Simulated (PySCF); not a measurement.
**r2SCAN/STO-3G run of AlCl2F (SMILES [F][Al]([Cl])[Cl])**

What is the vertical ionisation energy of AlCl2F at r2SCAN/STO-3G? Input form: a Python script.

The results are computed with PySCF 2.14.0.

## (1) The system as given

AlCl2F has 4 atoms, charge 0, and is taken as a singlet. SMILES: `[F][Al]([Cl])[Cl]`. Geometry: relaxed at PBE0-D4/def2-TZVP.

Bond lengths: F1–Al2 1.633 Å, Al2–Cl3 2.065 Å, Al2–Cl4 2.065 Å. Angles: F1–Al2–Cl3 119.2°, F1–Al2–Cl4 119.2°, Cl3–Al2–Cl4 121.5°.

## (2) The energy at r2SCAN/STO-3G

File run.py:

```python
# [F][Al]([Cl])[Cl]
from pyscf import gto, dft

system = gto.M(
    atom=[
    ('F', (0.087420, 0.388220, 1.682350)),
    ('Al', (0.004800, 0.021530, 0.093600)),
    ('Cl', (1.223040, -1.463690, -0.663450)),
    ('Cl', (-1.315270, 1.053930, -1.112510)),
],
    basis='sto-3g',
    spin=0,
    max_memory=1860,
    verbose=3,
)

mf = dft.RKS(system, xc='r2scan')
mf.conv_tol = 1e-10
mf.grids.level = 4
mf.kernel()
if not mf.converged:
    mf = mf.newton().run(mf.mo_coeff, mf.mo_occ)

etot = mf.e_tot
print('E(%s) = %.9f' % ('R2SCAN', etot))
```

The run is started by

```sh
OMP_NUM_THREADS=1 python run.py
```

Standard output:

```text
converged SCF energy = -1248.42789871657
E(R2SCAN) = -1248.427898717
```

Wall time 3.9 s (1 thread of Arm Neoverse V2, shared host); peak memory 0.24 GiB.

## (3) The doublet cation

File run.py:

```python
from pyscf import gto, dft

system = gto.M(
    atom=[
    ('F', (0.087420, 0.388220, 1.682350)),
    ('Al', (0.004800, 0.021530, 0.093600)),
    ('Cl', (1.223040, -1.463690, -0.663450)),
    ('Cl', (-1.315270, 1.053930, -1.112510)),
],
    charge=1,
    spin=1,
    basis='sto-3g',
    verbose=3,
    max_memory=1860,
)

mf = dft.UKS(system, xc='r2scan')
mf.grids.level = 4
mf.conv_tol = 1e-10
mf.kernel()
if not mf.converged:
    mf = mf.newton().run(mf.mo_coeff, mf.mo_occ)

e_tot = mf.e_tot
print(f'total energy: {e_tot:.8f} hartree')
```

The run is started by

```sh
OMP_NUM_THREADS=1 python run.py
```

Standard output:

```text
converged SCF energy = -1248.087024877  <S^2> = 0.75129079  2S+1 = 2.0012904
total energy: -1248.08702488 hartree
```

Wall time 15 s (1 thread of Arm Neoverse V2, shared host); peak memory 0.25 GiB.

## (4) Results

At r2SCAN/STO-3G:

```
                                          quantity           value
                      singlet AlCl2F: total energy  -1248.42790 Eh
                     singlet AlCl2F: dipole moment          2.08 D
                       singlet AlCl2F: HOMO energy        -5.18 eV
                       singlet AlCl2F: LUMO energy         2.10 eV
                     singlet AlCl2F: HOMO–LUMO gap         7.28 eV
                      doublet cation: total energy  -1248.08702 Eh
doublet cation: HOMO energy (highest over α and β)       -13.30 eV
 doublet cation: LUMO energy (lowest over α and β)       -13.07 eV
                              doublet cation: ⟨S²⟩           0.751
vertical ionisation energy (to the doublet cation)        9.276 eV
```

**Reading.** Removing an electron at fixed nuclei costs 9.28 eV (214 kcal/mol). −ε(HOMO) before ionisation, 5.18 eV, is 4.10 eV below this ionisation energy. In a minimal basis such a difference can be off by several eV, whatever the method.
